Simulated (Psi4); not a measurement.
# TaCl5 (tantalum pentachloride): M06-2X/def2-TZVP (density fitting, core potential), part 2 of 2

Psi4 1.11.

## Step 3: The doublet cation

Input file calc.py:

```python
import psi4

psi4.set_memory('2200 MB')
psi4.set_num_threads(1)
psi4.core.set_output_file('run.log', False)

m = psi4.geometry("""
1 2
Cl
Ta 1 2.273832
Cl 2 2.320094 1 89.99851
Cl 2 2.32009 1 89.99966 3 179.99404
Cl 2 2.273793 1 119.99093 3 -90.00138
Cl 2 2.273826 5 119.99948 3 -89.99877
symmetry c1
""")

options = {'basis': 'def2-TZVP', 'reference': 'uks', 'puream': True, 'e_convergence': 1e-09, 'd_convergence': 1e-08, 'scf_type': 'df', 'dft_radial_points': 99, 'dft_spherical_points': 590, 'maxiter': 100}
psi4.set_options(options)

e, wfn = psi4.energy('m06-2x', molecule=m, return_wfn=True)
psi4.oeprop(wfn, 'LOWDIN_CHARGES', 'DIPOLE', 'QUADRUPOLE', title='M06-2X')
print('E =', round(e, 9))
```

Run with:

```console
$ python calc.py
```

run.log:

```text
=> Loading Basis Set <=

    Name: DEF2-TZVP
    Role: ORBITAL
    Keyword: BASIS

    !!!  WARNING: ECP capability is in beta. Please check occupations closely.  !!!

         ---------------------------------------------------------
                                   SCF
                              UKS Reference
                        1 Threads,   2098 MiB Core
         ---------------------------------------------------------

  ==> Geometry <==

    Molecular point group: c1
    Full point group: C1

    Geometry (in Angstrom), charge = 1, multiplicity = 2:

       Center              X                  Y                   Z               Mass
    ------------   -----------------  -----------------  -----------------  -----------------
         CL           0.000009863043     0.000006577440    -2.273824259373    34.968852682000
         TA           0.000009863043     0.000006577440     0.000007740627   180.947995800000
         CL           0.000009863043    -2.320087421775    -0.000052594359    34.968852682000
         CL           0.000251202571     2.320096564847    -0.000006027064    34.968852682000
         CL          -1.969332584925     0.000054010124     1.136592505276    34.968852682000
         CL           1.969010619484    -0.000103765913     1.137250321274    34.968852682000

  Running in c1 symmetry.

  Rotational constants: A =      0.03108  B =      0.02603  C =      0.02603 [cm^-1]
  Rotational constants: A =    931.75888  B =    780.35516  C =    780.27835 [MHz]
  Nuclear repulsion =  687.025846906517700

  Charge       = 1
  Multiplicity = 2
  Electrons    = 97
  Nalpha       = 49
  Nbeta        = 48

  ==> Algorithm <==

  SCF Algorithm Type is DF.
  DIIS enabled.
  MOM disabled.
  Fractional occupation disabled.
  Guess Type is SAD.
  Energy threshold   = 1.00e-09
  Density threshold  = 1.00e-08
  Integral threshold = 1.00e-12

  ==> Primary Basis <==

  Basis Set: DEF2-TZVP
    Blend: DEF2-TZVP
    Number of shells: 79
    Number of basis functions: 225
    Number of Cartesian functions: 256
    Spherical Harmonics?: true
    Max angular momentum: 3

  Core potential: DEF2-TZVP
    Number of shells: 4
    Number of ECP primitives: 10
    Number of ECP core electrons: 60
    Max angular momentum: 3

  ==> DFT Potential <==

   => LibXC <=

    Version 7.1.2

   => Composite Functional: M06-2X <=

    Deriv               =              1
    GGA                 =           TRUE
    Meta                =           TRUE

    Exchange Hybrid     =           TRUE
    MP2 Hybrid          =          FALSE

   => Exchange Functionals <=

    1.0000   XC_HYB_MGGA_X_M06_2X

   => Exact (HF) Exchange <=

    0.5400               HF

   => Correlation Functionals <=

    1.0000   XC_MGGA_C_M06_2X

   => LibXC Density Thresholds  <==

    XC_MGGA_C_M06_2X:  1.00E-12
    XC_HYB_MGGA_X_M06_2X:  1.00E-15

   => Molecular Quadrature <=

    Radial Scheme          =       TREUTLER
    Pruning Scheme         =           NONE
    Nuclear Scheme         =       TREUTLER

    Blocking Scheme        =         OCTREE
    BS radius alpha        =              1
    Pruning alpha          =              1
    Radial Points          =             99
    Spherical Points       =            590
    Total Points           =         331069
    Total Blocks           =           2582
    Max Points             =            256
    Max Functions          =            196
    Weights Tolerance      =       1.00E-15

   => Loading Basis Set <=

    Name: (DEF2-TZVP AUX)
    Role: JKFIT
    Keyword: DF_BASIS_SCF

  ==> Integral Setup <==

  DFHelper Memory: AOs need 0.316 GiB; user supplied 0.316 GiB.
  SCF_SUBTYPE=INCORE selected. In-core MEM_DF algorithm will be used.
  Using in-core AOs.

  ==> MemDFJK: Density-Fitted J/K Matrices <==

    J tasked:                   Yes
    K tasked:                   Yes
    wK tasked:                   No
    Memory [MiB]:               323
    Algorithm:                 Core
    Schwarz Cutoff:           1E-12
    Mask sparsity (%):       9.8252
    Fitting Condition:        1E-10

   => Auxiliary Basis Set <=

  Basis Set: (DEF2-TZVP AUX)
    Blend: DEF2-UNIVERSAL-JKFIT
    Number of shells: 235
    Number of basis functions: 867
    Number of Cartesian functions: 1116
    Spherical Harmonics?: true
    Max angular momentum: 6

  Cached 33.3% of DFT collocation blocks in 1.063 [GiB].

  Minimum eigenvalue in the overlap matrix is 4.7002164792E-03.
  Reciprocal condition number of the overlap matrix is 1.0177269904E-03.
    Using symmetric orthogonalization.

  ==> Pre-Iterations <==

  SCF Guess: Superposition of Atomic Densities via on-the-fly atomic UHF (no occupation information).

   -------------------------
    Irrep   Nso     Nmo
   -------------------------
     A        225     225
   -------------------------
    Total     225     225
   -------------------------

  ==> Iterations <==

                           Total Energy        Delta E     RMS |[F,P]|

   @DF-UKS iter SAD: -2357.95972704488713   -2.35796e+03   0.00000e+00
   @DF-UKS iter   1: -2357.59265001994254    3.67077e-01   3.09073e-03 DIIS/ADIIS
   @DF-UKS iter   2: -2356.45698246077018    1.13567e+00   7.81573e-03 DIIS/ADIIS
   @DF-UKS iter   3: -2357.79446390250860   -1.33748e+00   4.60543e-04 DIIS/ADIIS
   @DF-UKS iter   4: -2357.79654151049954   -2.07761e-03   1.94602e-04 DIIS/ADIIS
   @DF-UKS iter   5: -2357.79759976995183   -1.05826e-03   6.67242e-05 DIIS
   @DF-UKS iter   6: -2357.79774511389496   -1.45344e-04   2.44149e-05 DIIS
   @DF-UKS iter   7: -2357.79778196301868   -3.68491e-05   1.59435e-05 DIIS
   @DF-UKS iter   8: -2357.79780251940429   -2.05564e-05   6.39700e-06 DIIS
   @DF-UKS iter   9: -2357.79781067467457   -8.15527e-06   4.75368e-06 DIIS
   @DF-UKS iter  10: -2357.79781686142042   -6.18675e-06   3.92192e-06 DIIS
   @DF-UKS iter  11: -2357.79782381805671   -6.95664e-06   3.62299e-06 DIIS
   @DF-UKS iter  12: -2357.79782775295280   -3.93490e-06   3.15283e-06 DIIS
   @DF-UKS iter  13: -2357.79783568845960   -7.93551e-06   1.67223e-06 DIIS
   @DF-UKS iter  14: -2357.79783856931817   -2.88086e-06   7.17615e-07 DIIS
   @DF-UKS iter  15: -2357.79783898819551   -4.18877e-07   3.46250e-07 DIIS
   @DF-UKS iter  16: -2357.79783904648502   -5.82895e-08   1.38858e-07 DIIS
   @DF-UKS iter  17: -2357.79783905478871   -8.30369e-09   1.09323e-07 DIIS
   @DF-UKS iter  18: -2357.79783905585509   -1.06638e-09   3.65757e-08 DIIS
   @DF-UKS iter  19: -2357.79783905640625   -5.51154e-10   3.19752e-08 DIIS
   @DF-UKS iter  20: -2357.79783905650265   -9.64064e-11   1.49605e-08 DIIS
   @DF-UKS iter  21: -2357.79783905654904   -4.63842e-11   1.24341e-08 DIIS
   @DF-UKS iter  22: -2357.79783905659315   -4.41105e-11   9.25020e-09 DIIS
  Energy and wave function converged.

  ==> Post-Iterations <==

   Electrons on quadrature grid:
      Nalpha   =   49.0000008141 ; deviation = 8.141e-07
      Nbeta    =   48.0000008167 ; deviation = 8.167e-07
      Ntotal   =   97.0000016308 ; deviation = 1.631e-06

   @Spin Contamination Metric:   1.642101108E-02
   @S^2 Expected:                7.500000000E-01
   @S^2 Observed:                7.664210111E-01
   @S   Expected:                5.000000000E-01
   @S   Observed:                5.000000000E-01

    Orbital Energies [Eh]
    ---------------------

    Alpha Occupied:

       1A   -102.918037     2A   -102.868275     3A   -102.868223
       4A   -102.854299     5A   -102.854025     6A    -10.077756
       7A    -10.029621     8A    -10.029571     9A    -10.017034
      10A    -10.016777    11A     -7.803645    12A     -7.795996
      13A     -7.794411    14A     -7.753729    15A     -7.753673
      16A     -7.747766    17A     -7.747717    18A     -7.746470
      19A     -7.746421    20A     -7.736365    21A     -7.736113
      22A     -7.735415    23A     -7.735121    24A     -7.734824
      25A     -7.734572    26A     -3.190918    27A     -1.895017
      28A     -1.892821    29A     -1.891944    30A     -1.177595
      31A     -1.142719    32A     -1.122248    33A     -1.117091
      34A     -1.110763    35A     -0.715620    36A     -0.703661
      37A     -0.700423    38A     -0.678857    39A     -0.673627
      40A     -0.667110    41A     -0.646603    42A     -0.643831
      43A     -0.636188    44A     -0.613959    45A     -0.607417
      46A     -0.600748    47A     -0.589772    48A     -0.581157
      49A     -0.571957

    Alpha Virtual:

      50A     -0.293190    51A     -0.286296    52A     -0.265217
      53A     -0.261108    54A     -0.178922    55A     -0.127377
      56A     -0.040015    57A     -0.036259    58A     -0.035801
      59A     -0.032255    60A      0.033756    61A      0.041215
      62A      0.048125    63A      0.050867    64A      0.059669
      65A      0.128140    66A      0.140795    67A      0.156765
      68A      0.157903    69A      0.163192    70A      0.165548
      71A      0.173211    72A      0.175633    73A      0.183085
      74A      0.187566    75A      0.193340    76A      0.202531
      77A      0.208983    78A      0.217188    79A      0.219789
      80A      0.221410    81A      0.227858    82A      0.240831
      83A      0.242706    84A      0.252569    85A      0.277494
      86A      0.280966    87A      0.288990    88A      0.291934
      89A      0.296357    90A      0.305584    91A      0.333947
      92A      0.358485    93A      0.362435    94A      0.434137
      95A      0.440853    96A      0.448279    97A      0.479638
      98A      0.488016    99A      0.489882   100A      0.491565
     101A      0.517634   102A      0.517789   103A      0.526150
     104A      0.549099   105A      0.627088   106A      0.686336
     107A      0.696351   108A      0.777045   109A      0.778779
     110A      0.785863   111A      0.830468   112A      0.854965
     113A      0.858704   114A      0.876691   115A      0.902664
     116A      0.935381   117A      0.954275   118A      0.991545
     119A      0.992023   120A      1.003166   121A      1.116516
     122A      1.216846   123A      1.226877   124A      1.451487
     125A      1.536751   126A      1.536823   127A      1.537156
     128A      1.556588   129A      1.558787   130A      1.564119
     131A      1.602115   132A      1.602616   133A      1.603083
     134A      1.614678   135A      1.615458   136A      1.643450
     137A      1.647892   138A      1.668582   139A      1.672805
     140A      1.707473   141A      1.713596   142A      1.720940
     143A      1.724151   144A      1.729022   145A      1.735853
     146A      1.737472   147A      1.744694   148A      1.765985
     149A      1.767718   150A      1.795801   151A      1.853292
     152A      1.853787   153A      1.859115   154A      1.865938
     155A      1.882784   156A      1.886944   157A      1.889738
     158A      1.890868   159A      1.891827   160A      1.892752
     161A      1.895415   162A      1.895989   163A      1.901159
     164A      1.902813   165A      1.903174   166A      1.911196
     167A      1.912343   168A      1.914697   169A      1.915408
     170A      1.919390   171A      1.985903   172A      1.988377
     173A      2.002618   174A      2.026474   175A      2.034062
     176A      2.034074   177A      2.051220   178A      2.055481
     179A      2.057640   180A      2.069887   181A      2.074062
     182A      2.080487   183A      2.088046   184A      2.090070
     185A      2.099375   186A      2.115277   187A      2.121112
     188A      2.129307   189A      2.137383   190A      2.208236
     191A      2.226313   192A      2.236351   193A      2.263301
     194A      2.372870   195A      2.396837   196A      2.549278
     197A      2.744874   198A      2.767680   199A      2.839297
     200A      3.071562   201A     10.535853   202A     10.545682
     203A     10.572770   204A     10.579943   205A     10.584663
     206A     10.588736   207A     10.601382   208A     10.603787
     209A     10.613737   210A     10.619796   211A     10.785208
     212A     10.786215   213A     10.821352   214A     10.846384
     215A     10.848545   216A     24.714349   217A     24.778638
     218A     24.942388   219A     24.976858   220A     25.096783
     221A     40.043613   222A     40.045896   223A     41.605961
     224A     78.189417   225A    677.473100

    Beta Occupied:

       1A   -102.912378     2A   -102.864258     3A   -102.864210
       4A   -102.853611     5A   -102.853361     6A    -10.075981
       7A    -10.028377     8A    -10.028328     9A    -10.016816
      10A    -10.016566    11A     -7.793938    12A     -7.792371
      13A     -7.789122    14A     -7.746429    15A     -7.746381
      16A     -7.745088    17A     -7.745040    18A     -7.743253
      19A     -7.743207    20A     -7.736087    21A     -7.735844
      22A     -7.734629    23A     -7.734387    24A     -7.733637
      25A     -7.733405    26A     -3.192861    27A     -1.898256
      28A     -1.895122    29A     -1.894368    30A     -1.154333
      31A     -1.125409    32A     -1.110619    33A     -1.107614
      34A     -1.102554    35A     -0.707944    36A     -0.697626
      37A     -0.674636    38A     -0.672337    39A     -0.661534
      40A     -0.656918    41A     -0.638831    42A     -0.632953
      43A     -0.618677    44A     -0.601847    45A     -0.586535
      46A     -0.572408    47A     -0.562282    48A     -0.553414

    Beta Virtual:

      49A     -0.458792    50A     -0.288874    51A     -0.286944
      52A     -0.265608    53A     -0.261271    54A     -0.178132
      55A     -0.126627    56A     -0.037785    57A     -0.035019
      58A     -0.033200    59A     -0.030984    60A      0.033840
      61A      0.043236    62A      0.048521    63A      0.052869
      64A      0.059973    65A      0.131101    66A      0.143858
      67A      0.157817    68A      0.159933    69A      0.166827
      70A      0.169694    71A      0.176543    72A      0.176874
      73A      0.186580    74A      0.187895    75A      0.196757
      76A      0.210263    77A      0.214100    78A      0.220572
      79A      0.223985    80A      0.225761    81A      0.229294
      82A      0.242586    83A      0.243651    84A      0.264859
      85A      0.282707    86A      0.290388    87A      0.294025
      88A      0.296264    89A      0.303667    90A      0.311622
      91A      0.344701    92A      0.360456    93A      0.366153
      94A      0.437339    95A      0.448302    96A      0.454843
      97A      0.484487    98A      0.489678    99A      0.495100
     100A      0.495770   101A      0.520687   102A      0.520914
     103A      0.528426   104A      0.552193   105A      0.629947
     106A      0.688338   107A      0.697164   108A      0.775763
     109A      0.776144   110A      0.789170   111A      0.835498
     112A      0.854748   113A      0.857663   114A      0.875227
     115A      0.911743   116A      0.940967   117A      0.954611
     118A      0.991445   119A      0.992436   120A      1.002350
     121A      1.118459   122A      1.216739   123A      1.226217
     124A      1.452058   125A      1.550530   126A      1.550768
     127A      1.551883   128A      1.557682   129A      1.567730
     130A      1.568262   131A      1.609720   132A      1.611237
     133A      1.616017   134A      1.619771   135A      1.622745
     136A      1.656069   137A      1.656816   138A      1.672173
     139A      1.674956   140A      1.718342   141A      1.719911
     142A      1.725514   143A      1.730724   144A      1.730827
     145A      1.741678   146A      1.741764   147A      1.747080
     148A      1.770106   149A      1.774696   150A      1.799801
     151A      1.864183   152A      1.868971   153A      1.872524
     154A      1.876624   155A      1.892626   156A      1.892966
     157A      1.896696   158A      1.897636   159A      1.898087
     160A      1.902631   161A      1.904240   162A      1.904868
     163A      1.907142   164A      1.907367   165A      1.912226
     166A      1.913460   167A      1.914156   168A      1.916597
     169A      1.917312   170A      1.921845   171A      1.990894
     172A      1.994874   173A      2.005531   174A      2.035727
     175A      2.040268   176A      2.048134   177A      2.054694
     178A      2.059381   179A      2.061346   180A      2.077448
     181A      2.082749   182A      2.091246   183A      2.093020
     184A      2.101113   185A      2.108382   186A      2.118748
     187A      2.125989   188A      2.138250   189A      2.140733
     190A      2.213259   191A      2.231344   192A      2.238628
     193A      2.264120   194A      2.384828   195A      2.398531
     196A      2.552846   197A      2.748882   198A      2.767923
     199A      2.843585   200A      3.073138   201A     10.551291
     202A     10.565951   203A     10.588138   204A     10.590086
     205A     10.592087   206A     10.599911   207A     10.604481
     208A     10.605896   209A     10.619117   210A     10.622948
     211A     10.790317   212A     10.790535   213A     10.824810
     214A     10.847855   215A     10.849074   216A     24.715467
     217A     24.779143   218A     24.943144   219A     24.977036
     220A     25.097868   221A     40.040780   222A     40.044870
     223A     41.603532   224A     78.191037   225A    677.471240

    Final Occupation by Irrep:
              A
    DOCC [    48 ]
    SOCC [     1 ]
    NA   [    49 ]
    NB   [    48 ]

  @DF-UKS Final Energy: -2357.79783905659315

   => Energetics <=

    Nuclear Repulsion Energy =            687.0258469065176996
    One-Electron Energy =               -4623.9414339006261798
    Two-Electron Energy =                1649.1663373083533770
    DFT Exchange-Correlation Energy =     -70.0485893708376608
    Empirical Dispersion Energy =           0.0000000000000000
    VV10 Nonlocal Energy =                  0.0000000000000000
    Total Energy =                      -2357.7978390565931477

  UHF NO Occupations:
  HONO-2 :   47  A 1.9984167
  HONO-1 :   48  A 1.9942585
  HONO-0 :   49  A 1.0000000
  LUNO+0 :   50  A 0.0057415
  LUNO+1 :   51  A 0.0015833
  LUNO+2 :   52  A 0.0001678
  LUNO+3 :   53  A 0.0001279

Computation Completed

Properties will be evaluated at   0.000000,   0.000000,   0.000000 [a0]

Properties computed using the SCF density matrix

 Multipole Moments:

 ------------------------------------------------------------------------------------
     Multipole            Electronic (a.u.)      Nuclear  (a.u.)        Total (a.u.)
 ------------------------------------------------------------------------------------

 L = 1.  Multiply by 2.5417464519 to convert [e a0] to [Debye]
 Dipole X            :          0.0037119           -0.0013973            0.0023146
 Dipole Y            :          0.0004174           -0.0009318           -0.0005144
 Dipole Z            :         -0.6013662           -0.0010966           -0.6024628
 Magnitude           :                                                    0.6024674

 ------------------------------------------------------------------------------------

	total time  =        341 seconds =       5.68 minutes

Properties will be evaluated at   0.000000,   0.000000,   0.000000 [a0]

Properties computed using the M06-2X density matrix

 Multipole Moments:

 ------------------------------------------------------------------------------------
     Multipole            Electronic (a.u.)      Nuclear  (a.u.)        Total (a.u.)
 ------------------------------------------------------------------------------------

 L = 1.  Multiply by 2.5417464519 to convert [e a0] to [Debye]
 Dipole X            :          0.0037119           -0.0013973            0.0023146
 Dipole Y            :          0.0004174           -0.0009318           -0.0005144
 Dipole Z            :         -0.6013662           -0.0010966           -0.6024628
 Magnitude           :                                                    0.6024674

 L = 2.  Multiply by 1.3450342976 to convert [e a0^2] to [Debye ang]
 Quadrupole XX       :       -528.0209802          470.8079484          -57.2130319
 Quadrupole XY       :         -0.0149659            0.0151316            0.0001657
 Quadrupole XZ       :         -0.0478406            0.0550546            0.0072140
 Quadrupole YY       :       -708.7091302          653.5624057          -55.1467245
 Quadrupole YZ       :         -0.0023873            0.0022137           -0.0001737
 Quadrupole ZZ       :       -524.3155451          470.8191107          -53.4964344
 Traceless XX        :         58.9942383          -60.9218732           -1.9276350
 Traceless YY        :       -121.6939117          121.8325841            0.1386724
 Traceless ZZ        :         62.6996734          -60.9107109            1.7889625

 ------------------------------------------------------------------------------------
  Lowdin Charges: (a.u.)
   Center  Symbol    Alpha    Beta     Spin     Total
       1    CL     8.49876  8.07936  0.41940  0.42188
       2    TA     6.69290  6.81189 -0.11899 -0.50479
       3    CL     8.50977  8.20853  0.30124  0.28170
       4    CL     8.50968  8.20876  0.30092  0.28156
       5    CL     8.39415  8.34633  0.04782  0.25952
       6    CL     8.39474  8.34513  0.04961  0.26012

  Total alpha = 49.00000, Total beta = 48.00000, Total charge =  1.00000
```

On the terminal:

```text
E = -2357.797839057
```

Wall time 5.7 min (1 thread of Intel Xeon Platinum 8259CL at 2.50GHz (Skylake/Cascade Lake), shared host); peak memory 1.7 GiB.

## Step 4: Outcome

This closing draws on all 2 parts.

Level: M06-2X/def2-TZVP (density fitting, core potential).

```
                                          quantity           value
                       singlet TaCl5: total energy  -2358.21997 Eh
                      singlet TaCl5: dipole moment          0.00 D
                        singlet TaCl5: HOMO energy       -10.52 eV
                        singlet TaCl5: LUMO energy        -2.85 eV
                      singlet TaCl5: HOMO–LUMO gap         7.67 eV
                      doublet cation: total energy  -2357.79784 Eh
doublet cation: HOMO energy (highest over α and β)       -15.06 eV
 doublet cation: LUMO energy (lowest over α and β)       -12.48 eV
                              doublet cation: ⟨S²⟩           0.766
vertical ionisation energy (to the doublet cation)       11.487 eV
```

In words: Removing an electron at fixed nuclei costs 11.49 eV (265 kcal/mol). −ε(HOMO) before ionisation, 10.52 eV, is 0.97 eV below this ionisation energy.
